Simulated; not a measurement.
**AlGeNH4O (SMILES [NH2][GeH]1[O][AlH]1) at CCSD/6-31G(d) (spherical functions)**

Aim: the energy change on altering one bond length of AlGeNH4O at CCSD/6-31G* (spherical functions), from 2 runs. 

The results are computed with an electronic-structure code.

128 further runs of the same task are left out: 128 set aside as unsound or not needed.

## Step 1: The molecule

The species is AlGeNH4O (8 atoms), meant as a singlet with charge 0. SMILES: `[NH2][GeH]1[O][AlH]1`. Geometry: relaxed at PBE0-D4/def2-TZVP. This is one conformer, not always the lowest.

Bond lengths: N1–Ge2 1.822 Å, Ge2–O3 1.896 Å, Ge2–Al4 2.331 Å, O3–Al4 1.699 Å, N1–H5 1.009 Å, N1–H6 1.008 Å, Ge2–H7 1.543 Å, Al4–H8 1.577 Å. Some angles: N1–Ge2–O3 114.7°, N1–Ge2–Al4 126.9°, O3–Ge2–Al4 46.0°, Ge2–O3–Al4 80.7°, Ge2–Al4–O3 53.4°, N1–Ge2–H7 103.9°, O3–Ge2–H7 108.8°, Al4–Ge2–H7 128.4°, Ge2–N1–H5 116.8°, Ge2–N1–H6 117.5°.

## Step 2: A single-point energy at CCSD/6-31G(d) (spherical functions)

in.yaml reads:

```yaml
basis:
  gaussian: {orbitals: 6-31G_st_-spherical.json}
crystal:
  periodic: [false, false, false]
  atoms:
    - {symbol: N, position_ang: [-1.000700, 1.330400, 0.514400]}
    - {symbol: Ge, position_ang: [0.239100, 0.000100, 0.626900]}
    - {symbol: O, position_ang: [1.177500, -0.346000, -0.983500]}
    - {symbol: Al, position_ang: [0.431500, -1.856900, -0.769100]}
    - {symbol: H, position_ang: [-0.662600, 2.276400, 0.611900]}
    - {symbol: H, position_ang: [-1.682100, 1.271200, -0.226100]}
    - {symbol: H, position_ang: [1.237900, 0.511900, 1.685400]}
    - {symbol: H, position_ang: [0.351700, -3.244100, -1.515600]}
correlation: {method: ccsd, frozen_orbitals: {Al: 5, Ge: 9, H: 0, "N": 1, O: 1}}
accuracy: high
scf: {omitted_lower_state_checks: [cluster_reference, increment]}
```

The basis set 6-31G* is read from a file made from the Basis Set Exchange's data (not shown).

Command:

```
$ dft run in.yaml --threads 1 --pin off --max-ram 3480MiB --events-out events.jsonl --progress --plain --runs-dir runs
```

What it wrote:

```text
Warning: RAYON_NUM_THREADS=1 ignored (pool sized by the plan → 1); use --threads N
Functional definition: HF
  name "HF"
  exchange = exact_x
  correlation = 0
these checks for a lower state are left out or cut short: cluster_reference, increment
1871 factors; integrals over basis functions are off by at most 4.7e-9 eV
mean field evaluation 1: about -66624.4276 eV, gradient 5.2e1 eV
mean field evaluation 2: about -66624.5165 eV, gradient 5.2e1 eV
mean field evaluation 4: about -66630.4424 eV, gradient 5.0e0 eV
mean field evaluation 8: about -66630.5427 eV, gradient 4.0e-1 eV
mean field evaluation 16: about -66630.5439 eV, gradient 1.6e-8 eV
mean field -66630.54388414 eV, -2448.6273239373 hartree, gradient 1.6e-8 eV, S^2 0.000000; 0 other end points of the search recorded, 0 dependent functions left out
16 core orbitals not correlated: weight in the atoms' cores, before any rotation towards them, 1.000 or more for the frozen orbitals, at most 0.000 for the correlated occupied ones
reference -66630.54388414 eV, -2448.6273239373 hartree; 16, 16 occupied and 54, 54 virtual orbitals, 1871 factors
second order -17.74241962 eV of doubles, -0.00000000 eV of singles
cycle   1  -17.31600402 eV  change    4.3e-1 eV  update   1.3e-1
cycle   2  -17.87582910 eV  change   -5.6e-1 eV  update   4.6e-2
cycle   3  -18.05465232 eV  change   -1.8e-1 eV  update   2.6e-2
cycle   4  -18.03972888 eV  change    1.5e-2 eV  update   7.5e-3
cycle   5  -18.03586293 eV  change    3.9e-3 eV  update   3.6e-3
cycle   6  -18.03792497 eV  change   -2.1e-3 eV  update   1.2e-3
cycle   7  -18.03715704 eV  change    7.7e-4 eV  update   4.6e-4
cycle   8  -18.03698753 eV  change    1.7e-4 eV  update   1.5e-4
cycle   9  -18.03704112 eV  change   -5.4e-5 eV  update   6.2e-5
cycle  10  -18.03704941 eV  change   -8.3e-6 eV  update   2.5e-5
cycle  11  -18.03703771 eV  change    1.2e-5 eV  update   9.7e-6
cycle  12  -18.03704784 eV  change   -1.0e-5 eV  update   4.0e-6
cycle  13  -18.03704646 eV  change    1.4e-6 eV  update   1.5e-6
cycle  14  -18.03704841 eV  change   -2.0e-6 eV  update   7.0e-7
cycle  15  -18.03704877 eV  change   -3.5e-7 eV  update   2.7e-7
cycle  16  -18.03704879 eV  change   -2.7e-8 eV  update   1.2e-7
cycle  17  -18.03704883 eV  change   -3.3e-8 eV  update   6.9e-8
cycle  18  -18.03704881 eV  change    1.6e-8 eV  update   4.3e-8
cycle  19  -18.03704850 eV  change    3.1e-7 eV  update   1.5e-7
cycle  20  -18.03704849 eV  change    1.2e-8 eV  update   4.5e-8
cycle  21  -18.03704847 eV  change    1.9e-8 eV  update   1.7e-8
cycle  22  -18.03704847 eV  change   6.2e-10 eV  update   8.4e-9
cycle  23  -18.03704847 eV  change  -6.0e-10 eV  update   3.6e-9
Total energy: -66648.58093261 eV, -2449.2901732425 hartree
Checks for a lower state left out: cluster_reference, increment
```

Run time: 16 s. Hardware: 1 thread of Arm Neoverse V2, shared host; peak memory 0.43 GiB.

## Step 3: The distorted shape

run.yaml reads:

```yaml
crystal:
  periodic: [false, false, false]
  atoms:
    - {symbol: "N", position_ang: [-1.169755, 0.857386, 0.465649]}
    - {symbol: Ge, position_ang: [0.070045, -0.472914, 0.578149]}
    - {symbol: O, position_ang: [1.008445, -0.819014, -1.032251]}
    - {symbol: Al, position_ang: [0.262445, -2.329914, -0.817851]}
    - {symbol: H, position_ang: [-0.662600, 2.276400, 0.611900]}
    - {symbol: H, position_ang: [-1.851155, 0.798186, -0.274851]}
    - {symbol: H, position_ang: [1.068845, 0.038886, 1.636649]}
    - {symbol: H, position_ang: [0.182645, -3.717114, -1.564351]}
basis:
  gaussian:
    orbitals: 6-31G_st_-spherical.json
total_charge: 0
correlation:
  method: ccsd
  frozen_orbitals: {Al: 5, Ge: 9, H: 0, "N": 1, O: 1}
accuracy: high
scf:
  omitted_lower_state_checks: [cluster_reference, increment]
```

The basis set 6-31G* is read from a file made from the Basis Set Exchange's data (not shown).

Command:

```
$ dft run run.yaml --threads 1 --pin off --max-ram 3480MiB --events-out events.jsonl --progress --plain --runs-dir runs
```

What it wrote:

```text
Warning: RAYON_NUM_THREADS=1 ignored (pool sized by the plan → 1); use --threads N
Functional definition: HF
  name "HF"
  exchange = exact_x
  correlation = 0
these checks for a lower state are left out or cut short: cluster_reference, increment
1870 factors; integrals over basis functions are off by at most 4.6e-9 eV
mean field evaluation 1: about -66621.4699 eV, gradient 5.2e1 eV
mean field evaluation 2: about -66621.5611 eV, gradient 5.2e1 eV
mean field evaluation 4: about -66627.7837 eV, gradient 4.7e0 eV
mean field evaluation 8: about -66627.8916 eV, gradient 5.1e-1 eV
mean field evaluation 16: about -66627.8935 eV, gradient 1.8e-8 eV
mean field -66627.89347791 eV, -2448.5299233049 hartree, gradient 1.8e-8 eV, S^2 0.000000; 0 other end points of the search recorded, 0 dependent functions left out; unrestricted orbitals would lower it
16 core orbitals not correlated: weight in the atoms' cores, before any rotation towards them, 1.000 or more for the frozen orbitals, at most 0.000 for the correlated occupied ones
reference -66627.89347791 eV, -2448.5299233049 hartree; 16, 16 occupied and 54, 54 virtual orbitals, 1870 factors
second order -18.12944769 eV of doubles, -0.00000000 eV of singles
cycle   1  -17.65849660 eV  change    4.7e-1 eV  update   1.4e-1
cycle   2  -18.29934708 eV  change   -6.4e-1 eV  update   5.2e-2
cycle   3  -18.52084584 eV  change   -2.2e-1 eV  update   3.0e-2
cycle   4  -18.50963447 eV  change    1.1e-2 eV  update   8.3e-3
cycle   5  -18.50752227 eV  change    2.1e-3 eV  update   4.0e-3
cycle   6  -18.51015823 eV  change   -2.6e-3 eV  update   1.6e-3
cycle   7  -18.50965475 eV  change    5.0e-4 eV  update   7.2e-4
cycle   8  -18.50912170 eV  change    5.3e-4 eV  update   2.8e-4
cycle   9  -18.50913041 eV  change   -8.7e-6 eV  update   1.4e-4
cycle  10  -18.50918984 eV  change   -5.9e-5 eV  update   6.6e-5
cycle  11  -18.50913251 eV  change    5.7e-5 eV  update   3.6e-5
cycle  12  -18.50916852 eV  change   -3.6e-5 eV  update   1.9e-5
cycle  13  -18.50916874 eV  change   -2.2e-7 eV  update   7.9e-6
cycle  14  -18.50917785 eV  change   -9.1e-6 eV  update   3.9e-6
cycle  15  -18.50918094 eV  change   -3.1e-6 eV  update   1.5e-6
cycle  16  -18.50918097 eV  change   -3.4e-8 eV  update   6.5e-7
cycle  17  -18.50918108 eV  change   -1.1e-7 eV  update   3.2e-7
cycle  18  -18.50918104 eV  change    4.3e-8 eV  update   1.5e-7
cycle  19  -18.50918100 eV  change    3.4e-8 eV  update   7.8e-8
cycle  20  -18.50918103 eV  change   -2.3e-8 eV  update   5.4e-8
cycle  21  -18.50918051 eV  change    5.1e-7 eV  update   1.6e-7
cycle  22  -18.50918052 eV  change   -6.3e-9 eV  update   4.8e-8
cycle  23  -18.50918049 eV  change    2.7e-8 eV  update   2.0e-8
cycle  24  -18.50918048 eV  change    1.1e-8 eV  update   9.3e-9
cycle  25  -18.50918048 eV  change  -7.3e-10 eV  update   4.0e-9
cycle  26  -18.50918048 eV  change   1.5e-10 eV  update   1.9e-9
Total energy: -66646.40265839 eV, -2449.2101231415 hartree
Checks for a lower state left out: cluster_reference, increment
```

Run time: 17 s. Hardware: 1 thread of Arm Neoverse V2, shared host; peak memory 0.43 GiB.

## Step 4: Summary of results

At CCSD/6-31G* (spherical functions), 16 core orbitals frozen:

| quantity | value |
| --- | --- |
| first shape: total energy | -2449.29017 Eh |
| first shape: correlation energy (16 core orbitals frozen) | -662.8 mEh |
| first shape: T1 diagnostic | 0.017 |
| distorted shape: total energy | -2449.21012 Eh |
| distorted shape: correlation energy (16 core orbitals frozen) | -680.2 mEh |
| distorted shape: T1 diagnostic | 0.018 |
| energy change with the N1–H5 bond stretched from 1.009 to 1.514 Å | 2.178 eV |

**Reading.** With the N1–H5 bond stretched from 1.009 to 1.514 Å the energy rises by 2.18 eV (50 kcal/mol). The first shape isn't relaxed at this level, so the change isn't measured from a minimum. The restricted solution (distorted shape) is unstable to spin breaking: an unrestricted one lies lower.
